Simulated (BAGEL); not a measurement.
# doublet BHBrCl− at 5 levels

Wanted: a comparison of 5 runs (UHF/STO-3G, ROHF/6-31G*, UHF/6-31G*, ROHF/def2-SVPD, UHF/def2-SVPD) of doublet BHBrCl−. 

The calculation is run with BAGEL 1.2.2.

6 further runs of the same task are left out: 4 that didn't finish, 2 set aside as unsound or not needed.

## Step 1: The system as given

BHBrCl−: 4 atoms, total charge -1, spin state doublet. SMILES of the parent species: `ClBBr`. Geometry: relaxed at PBE0-D4/def2-TZVP. That shape belongs to the parent species and isn't relaxed for this state.

Bond lengths: Cl1–B2 1.730 Å, B2–Br3 1.896 Å, B2–H4 1.186 Å. Angles: Cl1–B2–Br3 121.0°, Cl1–B2–H4 120.0°, Br3–B2–H4 119.0°.

## Step 2: The energy at UHF/STO-3G (density fitting with qzvpp-jkfit) (run 1)

File calc.json:

```json
{ "bagel": [

{
  "title": "molecule",
  "basis": "sto-3g",
  "df_basis": "qzvpp-jkfit",
  "angstrom": "true",
  "geometry": [
    { "atom": "Cl", "xyz": [   -1.581100,   -0.566000,    0.167500 ] },
    { "atom": "B", "xyz": [   -0.009700,    0.106300,   -0.098000 ] },
    { "atom": "Br", "xyz": [    1.529300,   -0.664800,    0.696100 ] },
    { "atom": "H", "xyz": [    0.116900,    1.064300,   -0.785900 ] }
  ]
},
{
  "title": "uhf",
  "charge": -1,
  "nopen": 1
},
{
  "title": "print",
  "file": "orbitals.molden",
  "orbitals": "true"
}

]}
```

Run with:

```console
$ BAGEL_NUM_THREADS=1 BAGEL calc.json > calc.out
```

Output:

```text
* using 1 threads per process

  ===============================================================
  ===============================================================

  *** Geometry ***

  { "atom" : "Cl", "xyz" : [     -2.987846,     -1.069585,      0.316529 ] },
  { "atom" : "B", "xyz" : [     -0.018330,      0.200878,     -0.185193 ] },
  { "atom" : "Br", "xyz" : [      2.889958,     -1.256290,      1.315438 ] },
  { "atom" : "H", "xyz" : [      0.220909,      2.011236,     -1.485136 ] },

  Number of auxiliary basis functions:      487

  Since a DF basis is specified, we compute 2- and 3-index integrals:
    o Being stored without compression. Storage requirement is 0.004 GB

  Number of basis functions:       33
  Number of electrons      :       58

    * METHOD: MOLECULE                             0.16

  *** Open-shell HF ***

  === Nuclear Repulsion ===
   187.2881011374

      * DIIS with orbital gradients will be used.

  === UHF iteration (sto-3g) ===
      0      -3024.10658216          0.01081428           0.07
      1      -3024.12562208          0.00275959           0.07
      2      -3024.12753627          0.00083555           0.06
      3      -3024.12797012          0.00008597           0.06
      4      -3024.12802389          0.00003195           0.06
      5      -3024.12804214          0.00000730           0.06
      6      -3024.12804473          0.00000118           0.06
      7      -3024.12804493          0.00000042           0.06
      8      -3024.12804497          0.00000008           0.07
      9      -3024.12804497          0.00000003           0.06
     10      -3024.12804497          0.00000001           0.07
    * SCF iteration converged.

    * S^2 (UHF) is 0.7642

    * Permanent dipole moment:
           (   -0.979239,     0.456138,    -0.479830) a.u.

    * METHOD: UHF                                  0.83

    * METHOD: PRINT                                0.00

  ===============================================================
```

Wall time 1.2 s (1 thread of Arm Neoverse V2, shared host).

## Step 3: The energy at ROHF/6-31G(d) (density fitting with qzvpp-jkfit, spherical functions) (run 2)

File input.json:

```json
{ "bagel": [

{
  "title": "molecule",
  "basis": "6-31gs.json",
  "df_basis": "qzvpp-jkfit",
  "angstrom": true,
  "geometry": [
    { "atom": "Cl", "xyz": [      -1.581100,      -0.566000,       0.167500 ] },
    { "atom": "B", "xyz": [      -0.009700,       0.106300,      -0.098000 ] },
    { "atom": "Br", "xyz": [       1.529300,      -0.664800,       0.696100 ] },
    { "atom": "H", "xyz": [       0.116900,       1.064300,      -0.785900 ] }
  ]
},

{
  "title": "rohf",
  "charge": -1,
  "nopen": 1
},

{
  "title": "print",
  "file": "orbitals.molden",
  "orbitals": true
}

]}
```

The basis set 6-31G* is read from a file made from the Basis Set Exchange's data (not shown).

Run with:

```console
$ BAGEL_NUM_THREADS=1 BAGEL input.json > input.out
```

Output:

```text
* using 1 threads per process

  ===============================================================
  ===============================================================

  *** Geometry ***

  { "atom" : "Cl", "xyz" : [     -2.987846,     -1.069585,      0.316529 ] },
  { "atom" : "B", "xyz" : [     -0.018330,      0.200878,     -0.185193 ] },
  { "atom" : "Br", "xyz" : [      2.889958,     -1.256290,      1.315438 ] },
  { "atom" : "H", "xyz" : [      0.220909,      2.011236,     -1.485136 ] },

  Number of auxiliary basis functions:      487

  Since a DF basis is specified, we compute 2- and 3-index integrals:
    o Being stored without compression. Storage requirement is 0.017 GB

  Number of basis functions:       66
  Number of electrons      :       58

    * METHOD: MOLECULE                             0.23

  *** Open-shell HF ***

  === Nuclear Repulsion ===
   187.2881011374

      * DIIS with orbital gradients will be used.

  === ROHF iteration (6-31gs.json) ===
      0      -3056.83072192          0.01589894           0.14
      1      -3056.87510043          0.00712752           0.14
      2      -3056.87994833          0.00296427           0.14
[... 10 lines of this table left out ...]
     13      -3056.88093199          0.00000000           0.14
    * SCF iteration converged.

    * S^2 (ROHF) is 0.7500

    * Permanent dipole moment:
           (   -0.709643,     0.411271,    -0.407236) a.u.

    * METHOD: ROHF                                 2.20

    * METHOD: PRINT                                0.01

  ===============================================================
```

Run time: 2.6 s. Hardware: 1 thread of Arm Neoverse V2, shared host; peak memory 0.1 GiB.

## Step 4: A single-point energy at UHF/6-31G(d) (density fitting with qzvpp-jkfit, spherical functions) (run 3)

File calc.json:

```json
{ "bagel": [

{
  "title": "molecule",
  "basis": "6-31gs.json",
  "df_basis": "qzvpp-jkfit",
  "angstrom": true,
  "geometry": [
    { "atom": "Cl", "xyz": [      -1.581100,      -0.566000,       0.167500 ] },
    { "atom": "B", "xyz": [      -0.009700,       0.106300,      -0.098000 ] },
    { "atom": "Br", "xyz": [       1.529300,      -0.664800,       0.696100 ] },
    { "atom": "H", "xyz": [       0.116900,       1.064300,      -0.785900 ] }
  ]
},

{
  "title": "uhf",
  "charge": -1,
  "nopen": 1
},

{
  "title": "print",
  "file": "orbitals.molden",
  "orbitals": true
}

]}
```

The basis set 6-31G* is read from a file made from the Basis Set Exchange's data (not shown).

Run with:

```console
$ BAGEL_NUM_THREADS=1 BAGEL calc.json > calc.out
```

Output:

```text
* using 1 threads per process

  ===============================================================
  ===============================================================

  *** Geometry ***

  { "atom" : "Cl", "xyz" : [     -2.987846,     -1.069585,      0.316529 ] },
  { "atom" : "B", "xyz" : [     -0.018330,      0.200878,     -0.185193 ] },
  { "atom" : "Br", "xyz" : [      2.889958,     -1.256290,      1.315438 ] },
  { "atom" : "H", "xyz" : [      0.220909,      2.011236,     -1.485136 ] },

  Number of auxiliary basis functions:      487

  Since a DF basis is specified, we compute 2- and 3-index integrals:
    o Being stored without compression. Storage requirement is 0.017 GB

  Number of basis functions:       66
  Number of electrons      :       58

    * METHOD: MOLECULE                             0.23

  *** Open-shell HF ***

  === Nuclear Repulsion ===
   187.2881011374

      * DIIS with orbital gradients will be used.

  === UHF iteration (6-31gs.json) ===
      0      -3056.83072192          0.01589894           0.15
      1      -3056.87835292          0.00709983           0.14
      2      -3056.88378872          0.00296044           0.14
[... 11 lines of this table left out ...]
     14      -3056.88505921          0.00000001           0.14
    * SCF iteration converged.

    * S^2 (UHF) is 0.7650

    * Permanent dipole moment:
           (   -0.711312,     0.409312,    -0.406038) a.u.

    * METHOD: UHF                                  2.36

    * METHOD: PRINT                                0.01

  ===============================================================
```

Wall time 2.8 s (1 thread of Arm Neoverse V2, shared host); peak memory 0.1 GiB.

Run 4 isn't shown in full; the table further down has it.

## Step 5: The energy at UHF/def2-SVPD (density fitting with qzvpp-jkfit) (run 5)

File calc.json:

```json
{ "bagel" : [

{
  "title" : "molecule",
  "basis" : "def2-svpd.json",
  "df_basis" : "qzvpp-jkfit",
  "angstrom" : "true",
  "geometry" : [
    { "atom" : "Cl", "xyz" : [   -1.581100,   -0.566000,    0.167500 ] },
    { "atom" : "B", "xyz" : [   -0.009700,    0.106300,   -0.098000 ] },
    { "atom" : "Br", "xyz" : [    1.529300,   -0.664800,    0.696100 ] },
    { "atom" : "H", "xyz" : [    0.116900,    1.064300,   -0.785900 ] }
  ]
},
{ "title" : "uhf", "charge" : -1, "nopen" : 1 },
{ "title" : "print", "file" : "orbitals.molden", "orbitals" : "true" }

]}
```

The basis set def2-SVPD is read from a file made from the Basis Set Exchange's data (not shown).

Run with:

```console
$ BAGEL_NUM_THREADS=1 BAGEL calc.json > calc.out
```

Output:

```text
* using 1 threads per process

  ===============================================================
  ===============================================================

  *** Geometry ***

  { "atom" : "Cl", "xyz" : [     -2.987846,     -1.069585,      0.316529 ] },
  { "atom" : "B", "xyz" : [     -0.018330,      0.200878,     -0.185193 ] },
  { "atom" : "Br", "xyz" : [      2.889958,     -1.256290,      1.315438 ] },
  { "atom" : "H", "xyz" : [      0.220909,      2.011236,     -1.485136 ] },

  Number of auxiliary basis functions:      487

  Since a DF basis is specified, we compute 2- and 3-index integrals:
    o Being stored without compression. Storage requirement is 0.036 GB

  Number of basis functions:       96
  Number of electrons      :       58

    * METHOD: MOLECULE                             0.24

  *** Open-shell HF ***

  === Nuclear Repulsion ===
   187.2881011374

      * DIIS with orbital gradients will be used.

  === UHF iteration (def2-svpd.json) ===
      0      -3056.66807920          0.02027932           0.22
      1      -3056.74419274          0.01016932           0.22
      2      -3056.75557007          0.00489241           0.22
[... 12 lines of this table left out ...]
     15      -3056.75900150          0.00000001           0.22
    * SCF iteration converged.

    * S^2 (UHF) is 0.7654

    * Permanent dipole moment:
           (   -0.683618,     0.448564,    -0.430920) a.u.

    * METHOD: UHF                                  3.86

    * METHOD: PRINT                                0.01

  ===============================================================
```

It took 4.5 s on 1 thread of Arm Neoverse V2, shared host; peak memory 0.14 GiB.

## Step 6: The series

| run | level | energy (Eh) | ⟨S²⟩ | wall time |
| --- | --- | --- | --- | --- |
| 1 | UHF/STO-3G (density fitting with qzvpp-jkfit) | -3024.128045 | 0.764 | 1.2 s |
| 2 | ROHF/6-31G* (density fitting with qzvpp-jkfit, spherical functions) | -3056.880932 | 0.750 | 2.6 s |
| 3 | UHF/6-31G* (density fitting with qzvpp-jkfit, spherical functions) | -3056.885059 | 0.765 | 2.8 s |
| 4 | ROHF/def2-SVPD (density fitting with qzvpp-jkfit) | -3056.754905 | 0.750 | 4.2 s |
| 5 | UHF/def2-SVPD (density fitting with qzvpp-jkfit) | -3056.759002 | 0.765 | 4.5 s |

## Step 7: What came out

| quantity | value |
| --- | --- |
| run 5: total energy | -3056.75900 Eh |
| run 5: ⟨S²⟩ | 0.765 |

**Reading.** In run 1 the basis is minimal, so the values are rough. All runs together took 15 s, the longest 4.5 s.
